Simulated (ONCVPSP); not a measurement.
# Pseudopotential generation for Ac: ONCV, PBE

Aim: build the potential from the settings below, then test how well it stands in for the atom: other configurations, scattering, ghost states and the plane-wave cutoff that it needs.

The numbers are computed with ONCVPSP 4.0.1 (PBE, scalar-relativistic, spin-unpolarised reference atom).

**1. The design**

The settings as typed:

```json
{
  "element": "actinium (Ac, Z = 89)",
  "type": "optimised norm-conserving Vanderbilt (ONCV)",
  "frozen core": "[Xe] 4f14 5d10",
  "valence charge": "11",
  "reference configuration": "6s2 6p6 6d1 7s2",
  "partial waves": "6s+7s: rc 2.50 bohr, ncon 5, nbas 8, qcut 5 1/bohr, 2 projectors; 6p: rc 2.75 bohr, ncon 4, nbas 7, qcut 5.8 1/bohr, 2 projectors, debl 1.9 Ha; 6d: rc 4.00 bohr, ncon 5, nbas 10, qcut 3.1 1/bohr, 2 projectors, debl 0.5 Ha; f scattering state at 0.35 Ha: rc 4.05 bohr, ncon 4, nbas 7, qcut 2.4 1/bohr, 2 projectors, debl 1.3 Ha",
  "local potential": "polynomial inside 2.00 bohr (lpopt 2, dvloc0 3 Ha)",
  "core correction": "Teter function, fcfact 4, rcfact 1.6"
}
```

The outer shells as boxes (Hund's rule for the drawing; the calculation is spin-unpolarised):

```
[Xe] core
4f [↑↓][↑↓][↑↓][↑↓][↑↓][↑↓][↑↓]
5d [↑↓][↑↓][↑↓][↑↓][↑↓]
6s [↑↓]
6p [↑↓][↑↓][↑↓]
6d [↑ ][  ][  ][  ][  ]
7s [↑↓]
```

**2. The generation run**

Ac.dat reads:

```
# ATOM AND REFERENCE CONFIGURATION
# atsym  z   nc   nv     iexc    psfile
  Ac 89.00   13    4        4      upf
#
#   n    l    f
    1    0    2.00
    2    0    2.00
    2    1    6.00
    3    0    2.00
    3    1    6.00
    3    2   10.00
    4    0    2.00
    4    1    6.00
    4    2   10.00
    4    3   14.00
    5    0    2.00
    5    1    6.00
    5    2   10.00
    6    0    2.00
    6    1    6.00
    6    2    1.00
    7    0    2.00
#
# PSEUDOPOTENTIAL AND OPTIMIZATION
# lmax
    3
#
#   l,   rc,      ep,       ncon, nbas, qcut
    0    2.50    0.00    5    8    5.00
    1    2.75    0.00    4    7    5.80
    2    4.00    0.00    5   10    3.10
    3    4.05    0.35    4    7    2.40
#
# LOCAL POTENTIAL
# lloc, lpopt,  rc(5),   dvloc0
    4    2    2.00    3.00
#
# VANDERBILT-KLEINMAN-BYLANDER PROJECTORs
# l, nproj, debl
    0    2    1.70
    1    2    1.90
    2    2    0.50
    3    2    1.30
#
# MODEL CORE CHARGE
# icmod, fcfact, rcfact
    3    4.00    1.60
#
# LOG DERIVATIVE ANALYSIS
# epsh1, epsh2, depsh
   -3.00    5.00    0.02
#
# OUTPUT GRID
# rlmax, drl
    6.00    0.01
#
# TEST CONFIGURATIONS
# ncnf
    4
# nvcnf
#   n    l    f
    4
    6    0    2.00
    6    1    6.00
    6    2    1.00
    7    0    1.00
#
    4
    6    0    2.00
    6    1    6.00
    6    2    1.00
    7    0    0.00
#
    4
    6    0    2.00
    6    1    6.00
    6    2    0.00
    7    0    0.00
#
    5
    6    0    2.00
    6    1    6.00
    6    2    1.00
    7    0    1.00
    7    1    1.00
#
```

The run is started by

```bash
$ oncvpsp.x < Ac.dat > Ac.out
```

The output, Ac.out (without the consistency checks and plot data):

```text
ONCVPSP  (Optimized Norm-Conservinng Vanderbilt PSeudopotential)
scalar-relativistic version 4.0.1

#   n    l    f        energy (Ha)
    1    0    2.00    -3.9367596E+03
    2    0    2.00    -7.2674669E+02
    2    1    6.00    -6.0996297E+02
    3    0    2.00    -1.8122699E+02
    3    1    6.00    -1.4853843E+02
    3    2   10.00    -1.1881101E+02
    4    0    2.00    -4.5031285E+01
    4    1    6.00    -3.4345182E+01
    4    2   10.00    -2.3124342E+01
    4    3   14.00    -1.1052745E+01
    5    0    2.00    -9.6571554E+00
    5    1    6.00    -6.4360339E+00
    5    2   10.00    -2.9446859E+00
    6    0    2.00    -1.4915869E+00
    6    1    6.00    -7.3944880E-01
    6    2    1.00    -8.2770368E-02
    7    0    2.00    -1.4497874E-01

Reference configufation results
  iterations    26
  all-electron total energy (Ha)   -2.57038766D+04

Begin loop to  construct optimized pseudo wave functions
and semi-local pseudopoentials for all angular momenta

Calculating optimized projector #   1

 for l=   0

    Fraction of norm inside rc  0.948148
    Optimizing pswf for qcut=   5.00 a_B^-1,  ecut=  12.50 Ha
    Residual kinetic energy error=  4.53D-05 Ha

    Energy error per electron        Cutoff
         Ha          eV             Ha
         0.01000     0.27211        7.88
         0.00100     0.02721       10.06
         0.00010     0.00272       11.86
         0.00001     0.00027       24.45

Calculating optimized projector #   2

 for l=   0

    Fraction of norm inside rc  0.073337
    Optimizing pswf for qcut=   5.00 a_B^-1,  ecut=  12.50 Ha
    Residual kinetic energy error=  2.09D-05 Ha

    Energy error per electron        Cutoff
         Ha          eV             Ha
         0.01000     0.27211        6.33
         0.00100     0.02721        9.10
         0.00010     0.00272       11.19
         0.00001     0.00027       15.35

   Wellstate for l =  1  n =  8
     eigenvalue =   1.1606
     asymptotic potential =   1.6606
     half-point radius =  4.9093

Calculating optimized projector #   1

 for l=   1

    Fraction of norm inside rc  0.881129
    Optimizing pswf for qcut=   5.80 a_B^-1,  ecut=  16.83 Ha
    Residual kinetic energy error=  5.90D-08 Ha

    Energy error per electron        Cutoff
         Ha          eV             Ha
         0.01000     0.27211        5.00
         0.00100     0.02721        8.89
         0.00010     0.00272       11.19
         0.00001     0.00027       13.02

Calculating optimized projector #   2

 for l=   1

    Fraction of norm inside rc  0.196132
    Optimizing pswf for qcut=   5.80 a_B^-1,  ecut=  16.83 Ha
    Residual kinetic energy error=  2.79D-07 Ha

    Energy error per electron        Cutoff
         Ha          eV             Ha
         0.01000     0.27211        6.98
         0.00100     0.02721       10.64
         0.00010     0.00272       12.87
         0.00001     0.00027       14.55

   Wellstate for l =  2  n =  8
     eigenvalue =   0.4172
     asymptotic potential =   0.9172
     half-point radius = 10.4062

Calculating optimized projector #   1

 for l=   2

    Fraction of norm inside rc  0.684140
    Optimizing pswf for qcut=   3.10 a_B^-1,  ecut=   4.82 Ha
    Residual kinetic energy error=  2.36D-05 Ha

    Energy error per electron        Cutoff
         Ha          eV             Ha
         0.01000     0.27211        2.53
         0.00100     0.02721        3.50
         0.00010     0.00272        4.32
         0.00001     0.00027        6.79

Calculating optimized projector #   2

 for l=   2

    Fraction of norm inside rc  0.149001
    Optimizing pswf for qcut=   3.10 a_B^-1,  ecut=   4.82 Ha
    Residual kinetic energy error=  4.81D-05 Ha

    Energy error per electron        Cutoff
         Ha          eV             Ha
         0.01000     0.27211        2.65
         0.00100     0.02721        3.67
         0.00010     0.00272        4.68
         0.00001     0.00027        6.47

WARNING wellstate: localized bound state found for n= 5 l= 3
WARNING this state with energy  0.00110515
WARNING will be used for the first projector

   Wellstate for l =  3  n =  8
     eigenvalue =   1.3011
     asymptotic potential =   1.8011
     half-point radius =  7.1430

Calculating optimized projector #   1

 for l=   3

    Fraction of norm inside rc  0.897048
    Optimizing pswf for qcut=   2.40 a_B^-1,  ecut=   2.87 Ha
    Residual kinetic energy error=  1.83D-01 Ha

    Energy error per electron        Cutoff
         Ha          eV             Ha
         0.01000     0.27211       10.64
         0.00100     0.02721       13.47
         0.00010     0.00272       68.02

Calculating optimized projector #   2

 for l=   3

    Fraction of norm inside rc  0.270163
    Optimizing pswf for qcut=   2.40 a_B^-1,  ecut=   2.87 Ha
    Residual kinetic energy error=  9.50D-01 Ha

    Energy error per electron        Cutoff
         Ha          eV             Ha
         0.01000     0.27211       13.58
         0.00100     0.02721       16.58
         0.00010     0.00272       21.28
         0.00001     0.00027       30.14

Construct Vanderbilt / Kleinmman-Bylander projectors

B matrix Hermiticity error, ll=   0
   1   2    1.1181E-04

  Orthonormal projector coefficients  1.5312E+01 -1.2613E+00

B matrix Hermiticity error, ll=   1
   1   2   -1.7801E-04

  Orthonormal projector coefficients  1.2139E+00 -6.9054E-01

B matrix Hermiticity error, ll=   2
   1   2   -1.7794E-05

  Orthonormal projector coefficients  4.3615E+00  5.8324E-01

B matrix Hermiticity error, ll=   3
   1   2    9.4647E-05

  Orthonormal projector coefficients -2.3252E+00 -1.8047E+00

Model core correction analysis
  based on d2Exc/dn_idn_j

d2excae - all-electron derivatives

   -2.400553D-02   -1.917615D-02   -4.798651D-03   -1.555700D-03
   -1.917606D-02   -2.098696D-02   -9.596428D-03   -3.182762D-03
   -4.798462D-03   -9.596299D-03   -1.637827D-02   -1.598798D-02
   -1.555406D-03   -3.181890D-03   -1.598486D-02   -2.197228D-02

d2excps - pseudofunction derivatives with no core correction

   -3.526140D-02   -2.492799D-02   -5.906998D-03   -2.711222D-03
   -2.492939D-02   -2.302307D-02   -9.972371D-03   -3.836031D-03
   -5.907024D-03   -9.972207D-03   -1.652513D-02   -1.615005D-02
   -2.711257D-03   -3.835163D-03   -1.614694D-02   -2.211762D-02

rms 2nd derivative error    3.565327E-03

rmatch, rhocmatch    1.3983    2.5479

Teter function model core charge with specified parameters

d2excps - pseudofunction derivatives with core correction

   -2.041576D-02   -1.598243D-02   -4.614522D-03   -1.654827D-03
   -1.598243D-02   -1.664010D-02   -8.576066D-03   -3.305262D-03
   -4.614377D-03   -8.575999D-03   -1.568461D-02   -1.579765D-02
   -1.654610D-03   -3.304604D-03   -1.579443D-02   -2.169640D-02

rms 2nd derivative error    1.854222E-03

Pseudoatom total energy  -30.077646

Diagnostic tests using Vanderbilt-Kleinman-Bylander pseudopotentials
  1 or more projectors used as specified by nproj input data

   l    rcore       rmatch      e in        delta e   norm test  slope test

   0   2.5129744   2.5892737  -1.4915869   0.0000012   1.0001222   1.0001180
   0   2.5129744   2.5892737  -0.1449787   0.0000013   1.0000244   1.0000201

   1   2.7653860   2.8493491  -0.7394488  -0.0000002   1.0000804   1.0000835
   1   2.7653860   2.8493491   1.1605512   0.0000152   1.0001214   1.0001214

   2   4.0071035   4.1287678  -0.0827704   0.0000004   1.0000172   1.0000238
   2   4.0071035   4.1287678   0.4172296   0.0000028   1.0000954   1.0000954

   3   4.0553330   4.1784617   0.0011051  -0.0000001   1.0001681   1.0001681
   3   4.0553330   4.1784617   1.3011052   0.0000027   1.0000962   1.0000962

 Testing for bound ghosts
   n   l    E NL Schr. Eq   E Basis Diag.   E Cutoff

   1   0       -1.491586       -1.491583     41.91
   2   0       -0.144977       -0.129037     41.91

   2   1       -0.739449       -0.739437     29.26

   3   2       -0.082770       -0.082569     34.52

 Testing for highly-localized positive-energy ghosts
       l    <radius>/rc     E Basis Diag.   E Cutoff

       0        0.664285       21.715764     41.91  WARNING - GHOST(+)

Test configuration 0

   n   l     f        eae           eps        diff
   1   0  2.0000-3936.75964276
   2   0  2.0000 -726.74668647
   2   1  6.0000 -609.96296862
   3   0  2.0000 -181.22699204
   3   1  6.0000 -148.53842503
   3   2 10.0000 -118.81100840
   4   0  2.0000  -45.03128508
   4   1  6.0000  -34.34518221
   4   2 10.0000  -23.12434158
   4   3 14.0000  -11.05274549
   5   0  2.0000   -9.65715540
   5   1  6.0000   -6.43603385
   5   2 10.0000   -2.94468589
   6   0  2.0000   -1.49158693   -1.49158569    1.24D-06
   6   1  6.0000   -0.73944880   -0.73944903   -2.33D-07
   6   2  1.0000   -0.08277037   -0.08277002    3.51D-07
   7   0  2.0000   -0.14497874   -0.14497749    1.25D-06

    Total energies and differences
      AE_ref= -2.57038766D+04  AE_tst= -2.57038766D+04  dif=  0.00D+00
      PS_ref= -3.00776463D+01  PS_tst= -3.00776463D+01  dif= -1.07D-14
      PSP excitation error=  1.07D-14

Test configuration 1

   n   l     f        eae           eps        diff
   1   0  2.0000-3936.97444227
   2   0  2.0000 -726.96091656
   2   1  6.0000 -610.17719622
   3   0  2.0000 -181.44124361
   3   1  6.0000 -148.75267554
   3   2 10.0000 -119.02522792
   4   0  2.0000  -45.24551349
   4   1  6.0000  -34.55939204
   4   2 10.0000  -23.33852785
   4   3 14.0000  -11.26693063
   5   0  2.0000   -9.87109469
   5   1  6.0000   -6.64983989
   5   2 10.0000   -3.15813610
   6   0  2.0000   -1.70407783   -1.70440113   -3.23D-04
   6   1  6.0000   -0.95085297   -0.95078412    6.89D-05
   6   2  1.0000   -0.27369279   -0.27371787   -2.51D-05
   7   0  1.0000   -0.31870128   -0.31902637   -3.25D-04

    Total energies and differences
      AE_ref= -2.57038766D+04  AE_tst= -2.57036466D+04  dif=  2.30D-01
      PS_ref= -3.00776463D+01  PS_tst= -2.98474271D+01  dif=  2.30D-01
      PSP excitation error= -1.85D-04

Test configuration 2

   n   l     f        eae           eps        diff
   1   0  2.0000-3937.22573634
   2   0  2.0000 -727.21147405
   2   1  6.0000 -610.42774363
   3   0  2.0000 -181.69177052
   3   1  6.0000 -149.00319744
   3   2 10.0000 -119.27572272
   4   0  2.0000  -45.49592035
   4   1  6.0000  -34.80975974
   4   2 10.0000  -23.58885545
   4   3 14.0000  -11.51725124
   5   0  2.0000  -10.12084807
   5   1  6.0000   -6.89931924
   5   2 10.0000   -3.40697541
   6   0  2.0000   -1.95050922   -1.95174008   -1.23D-03
   6   1  6.0000   -1.19388860   -1.19428819   -4.00D-04
   6   2  1.0000   -0.49092224   -0.49164481   -7.23D-04

    Total energies and differences
      AE_ref= -2.57038766D+04  AE_tst= -2.57032332D+04  dif=  6.43D-01
      PS_ref= -3.00776463D+01  PS_tst= -2.94330501D+01  dif=  6.45D-01
      PSP excitation error= -1.14D-03

Test configuration 3

psatom: WARNING lschvkbb convergence error n,l,iter=   3   2   4
ea(ii),et,emin,emax -8.948035E-02 -9.842839E-02 -9.842839E-02 -9.842839E-02
run_config: WARNING for fully non-local PS atom, stg. 1
 WARNING no output for configuration 4

Test configuration 4

   n   l     f        eae           eps        diff
   1   0  2.0000-3936.80871417
   2   0  2.0000 -726.79556373
   2   1  6.0000 -610.01181777
   3   0  2.0000 -181.27598021
   3   1  6.0000 -148.58740945
   3   2 10.0000 -118.85997863
   4   0  2.0000  -45.08030013
   4   1  6.0000  -34.39418522
   4   2 10.0000  -23.17333246
   4   3 14.0000  -11.10174020
   5   0  2.0000   -9.70603861
   5   1  6.0000   -6.48481412
   5   2 10.0000   -2.99324279
   6   0  2.0000   -1.53988530   -1.53984025    4.50D-05
   6   1  6.0000   -0.78653434   -0.78628171    2.53D-04
   6   2  1.0000   -0.11735824   -0.11741183   -5.36D-05
   7   0  1.0000   -0.17236110   -0.17257538   -2.14D-04
   7   1  1.0000   -0.06515211   -0.06513358    1.85D-05

    Total energies and differences
      AE_ref= -2.57038766D+04  AE_tst= -2.57037723D+04  dif=  1.04D-01
      PS_ref= -3.00776463D+01  PS_tst= -2.99731647D+01  dif=  1.04D-01
      PSP excitation error= -1.07D-04
```

Wall time 13 s (1 thread of AMD EPYC 7R43, shared host).

The projector energies used in the f channel were 0.001, 1.301 Ha; the program set a typed value aside.

All-electron and pseudo partial waves u(r) = r·R(r), from the program's wave files:

| r (bohr) | 6d AE | 6d PS |
| --- | --- | --- |
| 0.202 | 0.0823 | 0.0014 |
| 0.405 | 0.0500 | 0.0107 |
| 0.607 | -0.2014 | 0.0339 |
| 0.810 | -0.2441 | 0.0744 |
| 1.012 | -0.1301 | 0.1319 |
| 1.215 | 0.0373 | 0.2036 |
| 1.418 | 0.1991 | 0.2833 |
| 1.620 | 0.3318 | 0.3626 |
| 1.822 | 0.4309 | 0.4346 |
| 2.025 | 0.4992 | 0.4941 |
| 2.228 | 0.5413 | 0.5377 |
| 2.430 | 0.5630 | 0.5640 |
| 2.632 | 0.5699 | 0.5741 |
| 2.835 | 0.5661 | 0.5707 |
| 3.037 | 0.5550 | 0.5580 |
| 3.240 | 0.5387 | 0.5400 |
| 3.442 | 0.5193 | 0.5196 |
| 3.645 | 0.4976 | 0.4976 |
| 3.847 | 0.4746 | 0.4746 |
| 4.050 | 0.4509 | 0.4508 |
| 4.252 | 0.4268 | 0.4268 |
| 4.455 | 0.4027 | 0.4027 |
| 4.658 | 0.3788 | 0.3788 |
| 4.860 | 0.3555 | 0.3555 |
| 5.062 | 0.3328 | 0.3328 |
| 5.265 | 0.3108 | 0.3108 |

Densities times 4π (e/bohr³); a dash where the program caps the true core:

| r (bohr) | pseudo valence | true core | model core |
| --- | --- | --- | --- |
| 0.202 | 0.08569 | – | 9.932 |
| 0.607 | 0.8606 | – | 8.063 |
| 1.012 | 2.209 | – | 5.265 |
| 1.418 | 2.514 | 2.291 | 2.707 |
| 1.822 | 1.654 | 0.2498 | 1.061 |
| 2.228 | 0.8034 | 0.02689 | 0.293 |
| 2.632 | 0.367 | 0.002967 | 0.04926 |
| 3.037 | 0.1845 | 0.0003311 | 0.002967 |
| 3.442 | 0.1069 | 3.769e-05 | 4.697e-05 |
| 3.847 | 0.06854 | 4.39e-06 | 0.0001874 |
| 4.252 | 0.04585 | 5.084e-07 | 1.987e-05 |
| 4.658 | 0.03085 | 1e-07 | 4.861e-06 |
| 5.062 | 0.02061 | 0 | 7.761e-06 |

**3. Transferability, from the output's test configurations**

1 test gave no usable energy difference (6s2 6p6 6d0 7s0).

The tests as a table, with energies relative to 6s2 6p6 6d1 7s2.

```tsv
valence configuration	charge	ΔE all-electron (eV)	error AE − PS (meV)
6s2 6p6 6d1 7s1	+1	6.260	-5.0
6s2 6p6 6d1 7s0	+2	17.509	-31
6s2 6p6 6d1 7s1 7p1	0	2.840	-2.9
```

**4. Does it scatter like the atom?**

Taken from the files of the generation run. The phase is arctan(r·R′/R) of the radial function R, unwrapped, with energies in Ha. A pole is an energy at which the radial function vanishes at the test radius. The pseudo phase is shifted by a multiple of π to meet the all-electron one at the reference energy. Levels narrower than the energy grid can be missing from the poles. The last column is the largest difference on the grid between −0.5 and +0.5 Ha.

| channel | radius (bohr) | reference (Ha) | poles AE | poles PS | window around the reference with phases within 0.05 rad (Ha) | largest difference near zero (rad) |
| --- | --- | --- | --- | --- | --- | --- |
| s | 2.54 | -0.14 | -1.28, 3.03 | -1.28, 3.02 | the whole range | 0.000 |
| p | 2.80 | -0.74 | -0.45, 3.10 | -0.45, 3.07 | below 4.5 | 0.000 |
| d | 4.06 | -0.08 | -2.94, 0.10, 1.59, 3.95 | 0.10, 1.59, 3.95 | -2.9 to 2.6 | 0.000 |
| f | 4.10 | 0.00 | 0.04, 1.04, 2.73 | 0.04, 1.05, 3.73 | below 0.2 | 0.111 |

Phases (rad) along the scan:

| E (Ha) | f AE | f PS | s AE | s PS |
| --- | --- | --- | --- | --- |
| -2.98 | 1.462 | 1.462 | 1.314 | 1.314 |
| -2.54 | 1.453 | 1.452 | 1.250 | 1.250 |
| -2.10 | 1.440 | 1.439 | 1.073 | 1.073 |
| -1.66 | 1.423 | 1.421 | -0.735 | -0.735 |
| -1.22 | 1.396 | 1.394 | -1.606 | -1.607 |
| -0.78 | 1.350 | 1.347 | -1.772 | -1.772 |
| -0.34 | 1.230 | 1.227 | -1.928 | -1.928 |
| 0.10 | -1.850 | -1.845 | -2.256 | -2.256 |
| 0.54 | -4.257 | -4.191 | -3.327 | -3.327 |
| 0.98 | -4.688 | -4.680 | -4.210 | -4.210 |
| 1.42 | -4.913 | -4.910 | -4.466 | -4.467 |
| 1.86 | -7.390 | -6.954 | -4.577 | -4.577 |
| 2.30 | -7.768 | -7.671 | -4.641 | -4.642 |
| 2.74 | -7.855 | -7.771 | -4.687 | -4.687 |
| 3.18 | -7.935 | -7.817 | -4.725 | -4.726 |
| 3.62 | -8.232 | -7.848 | -4.761 | -4.763 |
| 4.06 | -10.755 | -7.873 | -4.802 | -4.805 |
| 4.50 | -10.922 | -7.900 | -4.858 | -4.863 |
| 4.94 | -10.976 | -7.938 | -4.955 | -4.969 |

**5. Plane-wave cutoff and ghosts**

Read off the output, the cutoffs (Ha) at which the residual kinetic energy of the hardest occupied pseudo-wave falls to 1 and 0.1 mHa per electron: 10 Ha and 12 Ha.

The program's own ghost test: no bound ghost flagged; GHOST(+) flagged for s at 590.9 eV.

Cutoff (Ha) at which the first wave of each channel reaches a given error (Ha per electron):

| error | s | p | d | f |
| --- | --- | --- | --- | --- |
| 1.0e-02 | 7.9 | 5.0 | 2.5 | 10.6 |
| 3.2e-03 | 9.0 | 7.4 | 3.1 | 11.8 |
| 1.0e-03 | 10.1 | 8.9 | 3.5 | 13.5 |
| 3.2e-04 | 11.0 | 10.2 | 3.9 | 16.6 |
| 1.0e-04 | 11.9 | 11.2 | 4.3 | 68.0 |

**6. Summary of results**

```
                                                quantity                                           value
  cutoffs for 1 and 0.1 mHa per electron, occupied waves                                 10 Ha and 12 Ha
                                            bound ghosts                                      none found
                                          GHOST(+) flags                                     s at 591 eV
                            largest test error (AE − PS)  -31 meV, for 6s2 6p6 6d1 7s0 (1 test unsolved)
largest phase difference near zero energy, channels read                                       0.111 rad
 rms error of d²Exc/dn², without and with the model core                               3.57 and 1.85 mHa
                 projector energies reset by the program                              f: 0.001, 1.301 Ha
```

What this shows: The worst unpolarised test, 6s2 6p6 6d1 7s0, is off by 31 meV on 17.5 eV; by total energies transferability rates as fair where solved. Of the tests 1 gave no usable energy difference, which is a warning in itself. The potential is soft on the atom at that tolerance: the looser tolerance needs 10 Ha. That counts occupied waves only; other projectors can need more. It is free of bound ghosts as far as tested. Of the channels read, f scatters worst near zero energy, by up to 0.11 rad. The program also flags highly localised states, GHOST(+) (s).
